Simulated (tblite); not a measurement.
# MgSnP2 with GFN2-xTB from a Python script

These are simulated results from tblite 0.8.0, not measurements. The cell was built from a prototype and was relaxed with r2SCAN in plane waves (unnamed code). It may be hypothetical. All runs are without spin polarisation.

It is trigonal, P3m1 (No. 156); conventional cell a = 4.135 Å, c = 6.794 Å, 25.15 Å³ an atom. Mg has 4 P at 2.47–2.66 Å; Sn has 4 P at 2.43–2.62 Å; P has 3 Sn at 2.62 Å and 1 Mg at 2.66 Å; P has 1 Sn at 2.43 Å and 3 Mg at 2.47 Å.

tblite solves periodic systems at the zone centre alone, so the script builds a cluster of 3×3×2 conventional cells (72 atoms), which folds in a coarse mesh of k points.

run.py reads:

```python
import json
from ase import Atoms
from ase.build import make_supercell
from ase.units import Bohr, GPa, Hartree
from tblite.interface import Calculator

atoms = Atoms(['Mg', 'Sn', 'P', 'P'],
              cell=[[4.13497878, 0.0, 0.0], [-2.06748939, 3.58099667, 0.0], [0.0, 0.0, 6.79449489]],
              scaled_positions=[[0.333333333, 0.666666667, -0.024551294], [0.666666667, 0.333333333, 0.525280729], [0.333333333, 0.666666667, 0.366475602], [0.666666667, 0.333333333, 0.882794963]],
              pbc=True)
cluster = make_supercell(atoms, [[3, 0, 0], [0, 3, 0], [0, 0, 2]])
calc = Calculator('GFN2-xTB', cluster.numbers, cluster.positions / Bohr, lattice=cluster.cell[:] / Bohr, periodic=cluster.pbc)
calc.set('temperature', 0.02 / Hartree)
calc.set('max-iter', 150)
res = calc.singlepoint()
levels = res.get('orbital-energies') * Hartree
nv = round(res.get('orbital-occupations').sum() / 2)
cells = len(cluster) // len(atoms)
out = {'energy_per_cell': res.get('energy') * Hartree / cells, 'homo': levels[nv - 1], 'lumo': levels[nv],
       'stress': (-res.get('virial') * Hartree / cluster.get_volume() / GPa).tolist(), 'charges': res.get('charges')[:len(atoms)].tolist(), 'electrons': 2 * nv / cells}
json.dump(out, open('results.json', 'w'))
for key, value in out.items():
    print(key, value)
```

Command: `python run.py`. It took 26 s on 1 thread of Arm Neoverse V1 (shared host), peak memory 0.15 GiB.

Output:

```
------------------------------------------------------------
  cycle        total energy    energy error   density error
------------------------------------------------------------
      1     -128.7601268915  -1.2918163E+02   6.3119150E-01
      2      113.2034095825   2.4196354E+02   1.6381657E+00
      3     -138.5420594856  -2.5174547E+02   5.8177158E-01
      4     -140.2493741732  -1.7073147E+00   5.5065255E-01
      5     -28.49211498353   1.1175726E+02   1.2104933E+00
      6     -66.24715094850  -3.7755036E+01   2.3690778E+00
      7     -137.0975220772  -7.0850371E+01   5.4979311E-01
      8     -140.0657089434  -2.9681869E+00   3.9463159E-01
      9     -139.5515669752   5.1414197E-01   3.0532619E-01
     10     -139.8544327328  -3.0286576E-01   2.7712634E-01
     11     -139.8777270731  -2.3294340E-02   2.7856805E-01
     12     -139.8126142423   6.5112831E-02   2.7630928E-01
     13     -139.4421552968   3.7045895E-01   3.0677258E-01
     14     -135.7538339552   3.6883213E+00   3.2391435E-01
     15     -135.0576455644   6.9618839E-01   3.6080630E-01
     16     -135.3067578030  -2.4911224E-01   3.5124409E-01
     17     -138.1051931837  -2.7984354E+00   2.8286537E-01
     18     -139.5266829387  -1.4214898E+00   2.0594300E-01
     19     -140.0837792744  -5.5709634E-01   1.6670651E-01
     20     -140.3443485052  -2.6056923E-01   1.3767959E-01
     21     -140.7663470723  -4.2199857E-01   1.0183406E-01
     22     -140.7878574234  -2.1510351E-02   1.0505480E-01
     23     -140.8847399360  -9.6882513E-02   8.9319504E-02
     24     -140.9159958663  -3.1255930E-02   8.5193326E-02
     25     -140.9846015250  -6.8605659E-02   8.0382815E-02
     26     -141.0020001579  -1.7398633E-02   7.8738833E-02
     27     -140.9954503490   6.5498089E-03   7.9728359E-02
     28     -140.9944540928   9.9625621E-04   7.8243417E-02
     29     -141.1237523812  -1.2929829E-01   7.1498496E-02
     30     -141.1862081382  -6.2455757E-02   7.3351032E-02
     31     -141.1676188332   1.8589305E-02   7.7323372E-02
     32     -141.1477178159   1.9901017E-02   8.0549823E-02
     33     -141.0998135690   4.7904247E-02   8.1986467E-02
     34     -141.0852485592   1.4565010E-02   8.9452534E-02
     35     -141.1477499300  -6.2501371E-02   9.7994166E-02
     36     -141.2047592202  -5.7009290E-02   1.0683350E-01
     37     -141.2320327513  -2.7273531E-02   1.0199252E-01
     38     -141.2325838735  -5.5112218E-04   1.0083579E-01
     39     -141.2327236436  -1.3977012E-04   1.0166250E-01
     40     -141.2281757640   4.5478795E-03   9.9751280E-02
     41     -141.2271429851   1.0327790E-03   9.9475093E-02
     42     -141.2262507825   8.9220255E-04   9.9943492E-02
     43     -141.2093960879   1.6854695E-02   1.0155441E-01
     44     -141.2151570301  -5.7609422E-03   1.0045511E-01
     45     -141.2280679501  -1.2910920E-02   9.3035336E-02
     46     -141.2357105673  -7.6426172E-03   9.0461390E-02
     47     -141.2363682126  -6.5764539E-04   8.9299415E-02
     48     -141.2353566873   1.0115254E-03   9.0185989E-02
     49     -141.2428669758  -7.5102885E-03   8.4887498E-02
     50     -141.2712657622  -2.8398786E-02   6.3680461E-02
[... 5 lines left out ...]
     56     -141.2916044209  -7.4816687E-03   1.8002596E-02
     57     -141.2949236220  -3.3192011E-03   1.5364923E-02
     58     -141.2951952893  -2.7166727E-04   1.5170475E-02
     59     -141.2953276559  -1.3236661E-04   1.5075307E-02
     60     -141.2945436044   7.8405143E-04   1.5884163E-02
     61     -141.2945110316   3.2572813E-05   1.5948734E-02
     62     -141.2946988086  -1.8777693E-04   1.5295373E-02
     63     -141.2957380006  -1.0391921E-03   1.2893322E-02
     64     -141.2983029854  -2.5649847E-03   9.2338941E-03
     65     -141.2986582391  -3.5525369E-04   8.3465404E-03
     66     -141.2985640330   9.4206099E-05   7.8380856E-03
     67     -141.2985459713   1.8061681E-05   7.7286836E-03
     68     -141.2984501706   9.5800734E-05   8.3652486E-03
     69     -141.2983082554   1.4191514E-04   8.5449992E-03
     70     -141.2978428588   4.6539662E-04   8.0849588E-03
     71     -141.2967856288   1.0572300E-03   9.0315684E-03
     72     -141.2974396190  -6.5399018E-04   8.7317148E-03
     73     -141.2983770735  -9.3745451E-04   8.0011670E-03
     74     -141.2983438486   3.3224874E-05   7.9076411E-03
     75     -141.2982370193   1.0682929E-04   8.2058321E-03
     76     -141.2982311385   5.8808304E-06   8.2325933E-03
     77     -141.2982434348  -1.2296342E-05   8.2235227E-03
     78     -141.2982163670   2.7067858E-05   8.3086754E-03
     79     -141.2981719278   4.4439197E-05   8.4240686E-03
     80     -141.2983061259  -1.3419810E-04   8.0951746E-03
     81     -141.2983224704  -1.6344574E-05   9.2666642E-03
     82     -141.2982429237   7.9546787E-05   9.9174087E-03
     83     -141.2982464270  -3.5033338E-06   9.6439978E-03
     84     -141.2984867259  -2.4029888E-04   6.4712754E-03
     85     -141.2984904694  -3.7434858E-06   6.3949074E-03
     86     -141.2984934250  -2.9556172E-06   6.3847922E-03
     87     -141.2986440571  -1.5063214E-04   5.8584462E-03
     88     -141.2987894661  -1.4540902E-04   4.6805339E-03
     89     -141.2984946643   2.9480185E-04   5.6067467E-03
     90     -141.2984946810  -1.6713358E-08   5.8084839E-03
     91     -141.2986179745  -1.2329347E-04   5.6826456E-03
     92     -141.2987787951  -1.6082060E-04   5.5984186E-03
     93     -141.2987205125   5.8282518E-05   6.4099885E-03
     94     -141.2986955400   2.4972523E-05   6.5957996E-03
     95     -141.2987274576  -3.1917591E-05   6.2559113E-03
     96     -141.2988156156  -8.8157990E-05   5.6006392E-03
     97     -141.2988318723  -1.6256729E-05   5.4387942E-03
     98     -141.2988481411  -1.6268729E-05   5.4696482E-03
     99     -141.2988520419  -3.9008796E-06   4.9439889E-03
    100     -141.2991473593  -2.9531740E-04   3.1668767E-03
    101     -141.2991985909  -5.1231543E-05   3.5536263E-03
    102     -141.2991988771  -2.8623654E-07   3.7097789E-03
    103     -141.2992206970  -2.1819841E-05   3.4597212E-03
    104     -141.2992384532  -1.7756227E-05   3.4499529E-03
    105     -141.2992430787  -4.6255002E-06   3.4906936E-03
    106     -141.2992524542  -9.3754796E-06   3.4239786E-03
    107     -141.2992838013  -3.1347154E-05   3.1964355E-03
    108     -141.2993868224  -1.0302111E-04   2.2934599E-03
    109     -141.2994034583  -1.6635813E-05   2.2266269E-03
    110     -141.2994018973   1.5609800E-06   2.2718222E-03
    111     -141.2994010669   8.3039799E-07   2.2811762E-03
    112     -141.2994195494  -1.8482526E-05   2.4169348E-03
    113     -141.2994378310  -1.8281596E-05   2.0759336E-03
    114     -141.2994188490   1.8981950E-05   2.4731864E-03
    115     -141.2994343306  -1.5481581E-05   2.3743972E-03
    116     -141.2994343648  -3.4184268E-08   2.3751493E-03
    117     -141.2994466179  -1.2253077E-05   2.1941803E-03
    118     -141.2994617425  -1.5124588E-05   2.0754626E-03
    119     -141.2994427853   1.8957151E-05   2.1413122E-03
    120     -141.2994470882  -4.3029085E-06   1.9044210E-03
    121     -141.2994702611  -2.3172898E-05   1.7192051E-03
    122     -141.2994758155  -5.5544149E-06   1.7510436E-03
    123     -141.2994770232  -1.2076362E-06   1.7333512E-03
    124     -141.2994960626  -1.9039390E-05   1.5556012E-03
    125     -141.2994999290  -3.8664226E-06   1.6585670E-03
    126     -141.2995049310  -5.0019650E-06   1.6411633E-03
    127     -141.2995049282   2.7137332E-09   1.6378857E-03
    128     -141.2995049362  -7.9331528E-09   1.5888272E-03
    129     -141.2995053784  -4.4219908E-07   1.5733725E-03
    130     -141.2995074826  -2.1042701E-06   1.3806908E-03
    131     -141.2995097173  -2.2346272E-06   1.2499825E-03
    132     -141.2995111745  -1.4572104E-06   1.1203492E-03
    133     -141.2995101767   9.9778862E-07   1.1751411E-03
    134     -141.2995101714   5.3122733E-09   1.1752441E-03
    135     -141.2995108532  -6.8178090E-07   1.1834873E-03
    136     -141.2995119622  -1.1090558E-06   1.1434264E-03
    137     -141.2995124823  -5.2004668E-07   1.1035213E-03
    138     -141.2995130330  -5.5077453E-07   1.0596666E-03
    139     -141.2995139189  -8.8587822E-07   9.3217895E-04
    140     -141.2995141854  -2.6652222E-07   9.0562476E-04
    141     -141.2995143236  -1.3819263E-07   9.0611654E-04
    142     -141.2995140784   2.4518980E-07   8.7121433E-04
    143     -141.2995131087   9.6972121E-07   7.7344741E-04
    144     -141.2995144898  -1.3810742E-06   7.3407096E-04
    145     -141.2995146023  -1.1247249E-07   7.2480365E-04
    146     -141.2995154909  -8.8867330E-07   6.8425818E-04
    147     -141.2995154871   3.8077985E-09   6.8398344E-04
    148     -141.2995175863  -2.0991774E-06   6.8556876E-04
    149     -141.2995178775  -2.9123012E-07   6.3586622E-04
    150     -141.2995178830  -5.4651537E-09   6.4701485E-04
------------------------------------------------------------

 total:                                  25.441 sec
tblite.exceptions.TBLiteRuntimeError: SCF not converged in 150 cycles
```

The self-consistent cycle didn't converge within its limit, so this run gives no property of the crystal.

xTB was fitted mostly to molecules, and a small cluster samples few k points, so gaps, pressures and kinks along a curve can be far from a solid's.

No spin-orbit coupling is included; it can move band edges with weight on the heavy atoms by tenths of an eV.
